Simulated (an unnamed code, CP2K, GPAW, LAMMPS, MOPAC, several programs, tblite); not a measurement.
# Li2IF: cheap methods against density-functional theory, part 2 of 2

Aim: run Li2IF through methods of unlike cost and see what each gets.

Several programs; a static lattice, no spin polarisation.

### 6 PBE/DZVP (small basis, CP2K 2026.2)

A small atomic basis brings errors of its own in gap and pressure, and the grid adds noise to the pressure.

Input file run.inp:

```
&GLOBAL
 PROJECT run
 RUN_TYPE ENERGY_FORCE
 PRINT_LEVEL LOW
&END GLOBAL
&FORCE_EVAL
 METHOD QS
 STRESS_TENSOR ANALYTICAL
 &DFT
  BASIS_SET_FILE_NAME BASIS_MOLOPT
  POTENTIAL_FILE_NAME GTH_POTENTIALS
  &QS
   EXTRAPOLATION USE_GUESS
  &END QS
  &MGRID
   CUTOFF 700
   REL_CUTOFF 50
  &END MGRID
  &XC
   &XC_FUNCTIONAL PBE
   &END XC_FUNCTIONAL
  &END XC
  &KPOINTS
   SCHEME MONKHORST-PACK 5 5 5
   SYMMETRY F
   FULL_GRID F
  &END KPOINTS
  &SCF
   ADDED_MOS 10
   EPS_SCF 1e-6
   MAX_SCF 80
   &DIAGONALIZATION
   &END DIAGONALIZATION
   &MIXING
    METHOD BROYDEN_MIXING
    ALPHA 0.3
   &END MIXING
   &SMEAR
    METHOD FERMI_DIRAC
    ELECTRONIC_TEMPERATURE [K] 232
   &END SMEAR
   &PRINT
    &ITERATION_INFO
    &END ITERATION_INFO
   &END PRINT
  &END SCF
  &PRINT
   &BAND_STRUCTURE
    FILE_NAME bands.bs
    ADDED_MOS 6
    &KPOINT_SET
     UNITS B_VECTOR
     SPECIAL_POINT 0.00000000 0.00000000 0.00000000
     NPOINTS 0
    &END KPOINT_SET
    &KPOINT_SET
     UNITS B_VECTOR
     SPECIAL_POINT 0.00000000 0.50000000 0.00000000
     NPOINTS 0
    &END KPOINT_SET
    &KPOINT_SET
     UNITS B_VECTOR
     SPECIAL_POINT 0.50000000 0.50000000 0.00000000
     NPOINTS 0
    &END KPOINT_SET
    &KPOINT_SET
     UNITS B_VECTOR
     SPECIAL_POINT 0.00000000 0.00000000 0.50000000
     NPOINTS 0
    &END KPOINT_SET
    &KPOINT_SET
     UNITS B_VECTOR
     SPECIAL_POINT 0.00000000 0.50000000 0.50000000
     NPOINTS 0
    &END KPOINT_SET
    &KPOINT_SET
     UNITS B_VECTOR
     SPECIAL_POINT 0.50000000 0.50000000 0.50000000
     NPOINTS 0
    &END KPOINT_SET
    &KPOINT_SET
     UNITS B_VECTOR
     SPECIAL_POINT 0.25000000 0.00000000 0.00000000
     NPOINTS 0
    &END KPOINT_SET
    &KPOINT_SET
     UNITS B_VECTOR
     SPECIAL_POINT 0.00000000 0.25000000 0.00000000
     NPOINTS 0
    &END KPOINT_SET
    &KPOINT_SET
     UNITS B_VECTOR
     SPECIAL_POINT 0.00000000 0.00000000 0.25000000
     NPOINTS 0
    &END KPOINT_SET
    &KPOINT_SET
     UNITS B_VECTOR
     SPECIAL_POINT 0.25000000 0.25000000 0.00000000
     NPOINTS 0
    &END KPOINT_SET
    &KPOINT_SET
     UNITS B_VECTOR
     SPECIAL_POINT 0.25000000 0.00000000 0.25000000
     NPOINTS 0
    &END KPOINT_SET
    &KPOINT_SET
     UNITS B_VECTOR
     SPECIAL_POINT 0.00000000 0.25000000 0.25000000
     NPOINTS 0
    &END KPOINT_SET
    &KPOINT_SET
     UNITS B_VECTOR
     SPECIAL_POINT 0.25000000 0.25000000 0.25000000
     NPOINTS 0
    &END KPOINT_SET
   &END BAND_STRUCTURE
  &END PRINT
 &END DFT
 &SUBSYS
  &CELL
   A 3.88842016 0.00000000 0.00000000
   B -0.00000000 3.88842016 0.00000000
   C 0.00000000 0.00000000 5.17752872
  &END CELL
  &COORD
   SCALED
   F 0.00000000 -0.00000000 0.00000000
   Li 0.00000000 -0.00000000 0.50000000
   I 0.50000000 0.50000000 0.50000000
   Li 0.50000000 0.50000000 0.00000000
  &END COORD
  &KIND F
   BASIS_SET DZVP-MOLOPT-SR-GTH
   POTENTIAL GTH-PBE
  &END KIND
  &KIND Li
   BASIS_SET DZVP-MOLOPT-SR-GTH
   POTENTIAL GTH-PBE
  &END KIND
  &KIND I
   BASIS_SET DZVP-MOLOPT-SR-GTH
   POTENTIAL GTH-PBE
  &END KIND
 &END SUBSYS
 &PRINT
  &STRESS_TENSOR
  &END STRESS_TENSOR
  &FORCES
  &END FORCES
 &END PRINT
&END FORCE_EVAL
```

The run is started by

```console
$ cp2k.psmp -i run.inp
```

The log of the run, cut to the lines that bear on the results:

```text
[...]
 CP2K| version string:                                       CP2K version 2026.2
[...]
                             - Atoms:                                          4
[...]
                             - Spherical basis functions:                     38
[...]
 Number of electrons:                                                         20
[...]
     1 NoMix/Diag. 0.30E+00     0.84690615       -50.8219716741 -5.08E+01
[...]
    14 Broy./Diag. 0.30E+00     0.00000056       -50.8152505196  1.74E-06
  *** SCF run converged in    14 steps ***
[...]
  Overlap energy of the core charge distribution:               0.00000000001077
  Self energy of the core charge distribution:               -101.68999263240170
  Core Hamiltonian energy:                                     23.70861269569364
  Hartree energy:                                              37.85783111894168
  Exchange-correlation energy:                                -10.69170170186144
  Electronic entropic energy:                                  -0.00000000000000
  Fermi energy:                                                 0.14282702241532
  Total energy:                                               -50.81525051961705
  Total energy (extrapolated to T->0):                        -50.81525051961705
[...]
 ENERGY| Total FORCE_EVAL ( QS ) energy [hartree]            -50.815249616873224
 FORCES| Atomic forces [hartree/bohr]
 FORCES|   Atom     x               y               z               |f|
 FORCES|      1  3.43308003E-10  3.43314459E-10  3.76180117E-10   6.14195964E-10
 FORCES|      2  1.14039399E-10  1.14104974E-10  1.04824120E-10   1.92387696E-10
 FORCES|      3 -8.31471151E-12 -8.35032893E-12  7.37702669E-12   1.39026236E-11
 FORCES|      4 -1.14660517E-10 -1.14697000E-10  1.26493153E-10   2.05676819E-10
 FORCES| Sum     3.34372173E-10  3.34372104E-10  6.14874416E-10
 FORCES| Total atomic force                                       7.75680348E-10
[...]
```

Hardware: 2 threads of Arm Neoverse V2, shared host.

Gap 4.43 eV; pressure 0.7 GPa.

Further single points at scaled volumes (the reference cell, shape and fractional coordinates held; logs not shown):

```tsv
volume (Å³/atom)	energy (meV/atom, from the lowest)
17.22	41.1
18.40	11.7
19.57	0.0
20.75	0.9
21.92	11.8
```

A third-order Birch-Murnaghan fit gives V₀ = 20.03 Å³ an atom and B₀ = 27 GPa, with shape and fractional coordinates held. In a layered crystal such scaling stretches the stiff bonds within the layers too, so it hides the weak binding between them.

### 7 GLLB-SC (model potential, GPAW 26.7.0)

GLLB-SC adds a derivative discontinuity to the Kohn-Sham gap; it has no energy to relax with.

Input file run.py:

```python
import json
from ase import Atoms
from gpaw import GPAW, PW, FermiDirac

atoms = Atoms(['F', 'Li', 'I', 'Li'],
              cell=[[3.88842016, 0.0, 0.0], [0.0, 3.88842016, 0.0], [0.0, 0.0, 5.17752872]],
              scaled_positions=[[0.0, 0.0, 0.0], [0.0, 0.0, 0.5], [0.5, 0.5, 0.5], [0.5, 0.5, 0.0]],
              pbc=True)
calc = GPAW(mode=PW(400), xc='GLLBSC', kpts={'size': (4, 4, 4), 'gamma': True},
            occupations=FermiDirac(0.02), maxiter=100, legacy_gpaw=True, txt='gpaw.txt')
atoms.calc = calc
res = {'energy': atoms.get_potential_energy(force_consistent=True)}
res['electrons'] = calc.get_number_of_electrons()
res['k'] = calc.get_ibz_k_points().tolist()
res['levels'] = [calc.get_eigenvalues(kpt=i).tolist() for i in range(len(res['k']))]
points = [[0.0, 0.0, 0.0], [0.0, 0.5, 0.0], [0.5, 0.5, 0.0], [0.0, 0.0, 0.5], [0.0, 0.5, 0.5], [0.5, 0.5, 0.5]]
bands = calc.fixed_density(kpts=points, symmetry='off', nbands=round(res['electrons']) // 2 + 6, convergence={'bands': -2}, txt='bands.txt')
res['points'] = [bands.get_eigenvalues(kpt=i).tolist() for i in range(len(points))]
homo, lumo = bands.get_homo_lumo()
potential = calc.hamiltonian.xc.response.calculate_discontinuity_potential(homo, lumo)
res['discontinuity'] = bands.hamiltonian.xc.response.calculate_discontinuity(potential)
json.dump(res, open('results.json', 'w'))
print('free energy (eV):', round(res['energy'], 5))
```

The run is started by

```console
$ python run.py
```

The log of the run, cut to the lines that bear on the results:

```text
[...]
  mode: {ecut: 400.0,
[...]
    cutoffs:
[...]
  Cutoff energy: 400.000 eV
[...]
  Total Charge: 0.000000
[...]
Number of atoms: 4
[...]
Number of bands in calculation: 14
Number of valence electrons: 16
[...]
iter:   1   -13.911140
[...]
iter:  15   -12.867538c  -7.46c -4.51c
Converged after 15 iterations.
Dipole moment: (-0.000000, -0.000000, -0.000000) |e|*Ang
Energy contributions relative to reference atoms: (reference = -196566.948164)
Kinetic:        +56.701854
Potential:      -51.628381
External:        +0.000000
XC:             -18.598317
Entropy (-ST):   -0.000000
Local:           +0.657305
SIC:             +0.000000
--------------------------
Free energy:    -12.867538
Extrapolated:   -12.867538
GLLBSC response reference energy: -0.49604 eV (from HOMO)
[...]
 Kpt  Band  Eigenvalues  Occupancy
  0     6     -0.90751    2.00000
  0     7     -0.90751    2.00000
  0     8      4.86361    0.00000
  0     9      6.57718    0.00000
  1     6     -0.94628    2.00000
  1     7     -0.94628    2.00000
  1     8      5.62242    0.00000
  1     9      6.61076    0.00000
Fermi level: 1.04564
Gap: 4.947 eV
Transition (v -> c):
  (s=0, k=11, n=7, [0.50, 0.00, 0.50]) -> (s=0, k=11, n=8, [0.50, 0.00, 0.50])
No difference between direct/indirect transitions
free energy (eV): -12.86754
```

Kohn-Sham gap 4.95 eV; with the derivative discontinuity of 2.20 eV the gap is 7.15 eV.

### 8 PBE (plane waves, the unnamed code)

Input file input.yaml:

```yaml
crystal:
  lattice:
    - [3.8884201591, 0.0, 0.0]
    - [0.0, 3.8884201591, 0.0]
    - [0.0, 0.0, 5.1775287246]
  atoms:
    - { symbol: F, position: [0.0, 0.0, 0.0] }
    - { symbol: Li, position: [0.0, 0.0, 0.5] }
    - { symbol: I, position: [0.5, 0.5, 0.5] }
    - { symbol: Li, position: [0.5, 0.5, 0.0] }
kpoints:
  mp_grid: { grid: [6, 6, 6] }
  band_path:
    path:
      - [0.0, 0.0, 0.0]
      - [0.0, 0.5, 0.0]
      - [0.5, 0.5, 0.0]
      - [0.0, 0.0, 0.5]
      - [0.0, 0.5, 0.5]
      - [0.5, 0.5, 0.5]
    npoints: 1
hamiltonian:
  xc: pbe
scf:
  occupations: { method: fixed }
  n_extra_bands: 5
output:
  forces: true
  stress: true
  eigenvalues: true
```

The run is started by

```console
$ dft run input.yaml --threads 2 --pin off --max-ram 2764MiB --backend cpu --events-out ev --progress --plain --runs-dir out
```

The log of the run, cut to the lines that bear on the results:

```text
Warning: RAYON_NUM_THREADS=2 ignored (pool sized by the plan → 2); use --threads N
scf.n_extra_bands = 5 over 15 filled bands (N_el = 30.0): the run solves 20 bands
[...]
Pseudopotentials: kind: paw
Pseudopotential: F, paw, valence charge 7, recommended cutoff 420 eV (normal), F.paw
Pseudopotential: Li, paw, valence charge 3, recommended cutoff 420 eV (normal), Li.paw
Pseudopotential: I, paw, valence charge 17, recommended cutoff 420 eV (normal), I.paw
Functional definition: PBE
[...]
Crystal: 4 atoms, lattice volume = 78.283 Å³
Basis set: ecut = 420 eV, 1545 PW (Γ), exchange–correlation on 54×54×72 points (8 copies of the dense FFT grid, shifted against one another)
Bands: 20, of which v1, the nominal top of the filled ones, is band 15 counted from 1 (14 counted from 0)
Symmetry: 16 space group operations
Space group: P4/mmm (ITA 123), of the structure as read, at distance tolerance 4.3e-5 Å
[...]
NSCF: frozen V_eff on 6 k-points
SCF converged after 7 iterations
Free energy (F): -8734.532529 eV
[...]
E sigma→0 (E₀):  -8734.532529 eV
Fermi energy:    2.776875 eV
[...]
--- Forces (eV/Å), atoms counted from 1 ---
  atom   1  F     -0.00000000    -0.00000000     0.00000000
  atom   2  Li    -0.00000000     0.00000000     0.00000000
  atom   3  I      0.00000000     0.00000000     0.00000000
  atom   4  Li     0.00000000     0.00000000     0.00000000
[...]
--- Stress (GPa, compression-positive) ---
        0.387512       0.000000       0.000000
        0.000000       0.387512       0.000000
        0.000000       0.000000       0.456428
  P = ⅓ Tr σ = 0.4105 GPa (4.105 kbar)
--- Band table (eV; the first three rows and the last of 40) ---
  k-point 0: bands = ["-42.0929", "-41.9954", "-40.8582", "-40.8452", "-40.8452", "-40.8451", "-40.8397", "-16.7429", "-9.0837", "-0.0209", "1.4662", "1.4662", "2.0549", "2.4564", "2.4564", "7.3479", "9.1475", "9.2200", "12.6799", "13.7473"]
[...]
```

It took 2 s on 2 threads of Arm Neoverse V2, shared host; peak memory 0.35 GiB.

Gap 4.25 eV; pressure 0.4 GPa.

An earlier relaxation at this level, not shown, gives 19.85 Å³ an atom.

Further single points at scaled volumes (its own cell, shape and fractional coordinates held; logs not shown):

```tsv
volume (Å³/atom)	energy (meV/atom, from the lowest)
18.65	6.8
19.25	1.7
19.85	0.0
20.44	1.3
21.04	5.0
```

A third-order Birch-Murnaghan fit gives V₀ = 19.87 Å³ an atom and B₀ = 26 GPa, with shape and fractional coordinates held. In a layered crystal such scaling stretches the stiff bonds within the layers too, so it hides the weak binding between them.

### 9 r2SCAN (plane waves, the unnamed code)

input.yaml, as its differences from that of step 8:

```diff
@@ -22,3 +22,3 @@
 hamiltonian:
-  xc: pbe
+  xc: r2scan
 scf:
```

The run is started by

```console
$ dft run input.yaml --threads 2 --pin off --max-ram 2764MiB --backend cpu --events-out ev --progress --plain --runs-dir out
```

The log of the run, cut to the lines that bear on the results:

```text
Warning: RAYON_NUM_THREADS=2 ignored (pool sized by the plan → 2); use --threads N
scf.n_extra_bands = 5 over 15 filled bands (N_el = 30.0): the run solves 20 bands
[...]
Pseudopotentials: kind: paw
Pseudopotential: F, paw, valence charge 7, recommended cutoff 500 eV (meta_gga), F.paw
Pseudopotential: Li, paw, valence charge 3, recommended cutoff 500 eV (meta_gga), Li.paw
Pseudopotential: I, paw, valence charge 17, recommended cutoff 500 eV (meta_gga), I.paw
Functional definition: r2SCAN
[...]
Crystal: 4 atoms, lattice volume = 78.283 Å³
Basis set: ecut = 500 eV, 1987 PW (Γ), exchange–correlation on 120×120×160 points (64 copies of the dense FFT grid, shifted against one another)
Bands: 20, of which v1, the nominal top of the filled ones, is band 15 counted from 1 (14 counted from 0)
Symmetry: 16 space group operations
Space group: P4/mmm (ITA 123), of the structure as read, at distance tolerance 4.3e-5 Å
[...]
NSCF: frozen V_eff on 6 k-points
SCF converged after 7 iterations
Free energy (F): -8752.366430 eV
[...]
E sigma→0 (E₀):  -8752.366430 eV
Fermi energy:    2.446147 eV
[...]
--- Forces (eV/Å), atoms counted from 1 ---
  atom   1  F     -0.00000000     0.00000000     0.00000000
  atom   2  Li    -0.00000000    -0.00000000     0.00000000
  atom   3  I      0.00000000     0.00000000     0.00000000
  atom   4  Li     0.00000000     0.00000000     0.00000000
[...]
--- Stress (GPa, compression-positive) ---
        0.018689       0.000000       0.000000
        0.000000       0.018689       0.000000
        0.000000       0.000000      -0.030857
  P = ⅓ Tr σ = 0.0022 GPa (0.022 kbar)
--- Band table (eV; the first three rows and the last of 40) ---
  k-point 0: bands = ["-43.6976", "-43.6441", "-42.0412", "-42.0246", "-42.0232", "-42.0232", "-42.0166", "-18.3440", "-9.7650", "-0.4037", "1.0449", "1.0449", "1.6402", "2.1041", "2.1041", "7.7146", "9.4454", "9.5718", "13.3000", "14.0308"]
[...]
```

Wall time 5 s (2 threads of Arm Neoverse V2, shared host); peak memory 0.53 GiB.

Gap 4.81 eV; pressure 0.0 GPa.

An earlier relaxation at this level, not shown, gives 19.57 Å³ an atom.

Further single points at scaled volumes (its own cell, shape and fractional coordinates held; logs not shown):

```tsv
volume (Å³/atom)	energy (meV/atom, from the lowest)
18.40	6.8
18.98	1.6
19.57	0.0
20.16	1.4
20.75	5.5
```

A third-order Birch-Murnaghan fit gives V₀ = 19.57 Å³ an atom and B₀ = 28 GPa, with shape and fractional coordinates held. In a layered crystal such scaling stretches the stiff bonds within the layers too, so it hides the weak binding between them.

### 10 The ladder

Run the same way but not shown above: PM7, GFN2-xTB (tblite), PBE/single-zeta, PBE/SZV, coarse PBE.

Gap and time are those of the single point on the reference cell; the volume comes from each method's relaxation, or else from its energy curve; the modulus is at fixed shape. Times are rough (shared host). GLLB-SC's gap includes its derivative discontinuity.

```tsv
method	kind	gap (eV)	volume (Å³/atom)	B₀ (GPa)	atoms computed	CPU time
ffield.eim	force field	–	25.37	240	4	–
PM6	semi-empirical	10.20	–	–	72	–
PM7	semi-empirical	12.66	–	–	72	–
GFN1-xTB (tblite)	tight binding	1.57	20.93	36	72	–
GFN2-xTB (tblite)	tight binding	3.22	–	–	72	–
PBE/DZVP	small basis	4.43	20.03	27	4	–
PBE/single-zeta	small basis	2.67	–	–	4	–
PBE/SZV	small basis	3.12	–	–	4	–
coarse PBE	low cutoff and mesh	4.24	–	–	4	1 s
GLLB-SC	model potential	7.15	–	–	4	–
PBE	plane waves	4.25	19.85	26	4	3.8 s
r2SCAN	plane waves	4.81	19.57	28	4	9.7 s
```

### 11 Summary of results

This closing draws on all 2 parts.

```
                                               quantity                                    value
                                                 r2SCAN    gap 4.81 eV, 19.57 Å³/atom, B₀ 28 GPa
         gap: nearest and farthest of the other methods      PBE/DZVP (-0.38 eV), PM7 (+7.85 eV)
      volume: nearest and farthest of the other methods  PBE/DZVP (+2.3 %), ffield.eim (+29.6 %)
bulk modulus: nearest and farthest of the other methods     PBE/DZVP (-4 %), ffield.eim (+766 %)
```

What this shows: For the gap, of the 9 methods compared (full PBE left aside), PBE/DZVP comes nearest to r2SCAN and PM7 is farthest. For the volume, of the 3 methods compared (full PBE left aside), PBE/DZVP comes nearest to r2SCAN and ffield.eim is farthest. Among the 3 methods compared for the bulk modulus (full PBE left aside), PBE/DZVP is nearest to r2SCAN and ffield.eim farthest. A minimal basis or a coarse cutoff and mesh shifts results by its own error, so closeness to r2SCAN can be chance. Cluster runs see only the k-points that fold onto the zone centre, so their gaps can miss the band edges. GLLB-SC is compared with its derivative discontinuity added. No volume is given for PM6, PM7, GFN2-xTB (tblite), PBE/single-zeta, PBE/SZV, coarse PBE, which can hide a larger miss. r2SCAN is a yardstick, not the truth: it usually gives gaps below the measured ones. Spin-orbit coupling is left out throughout.
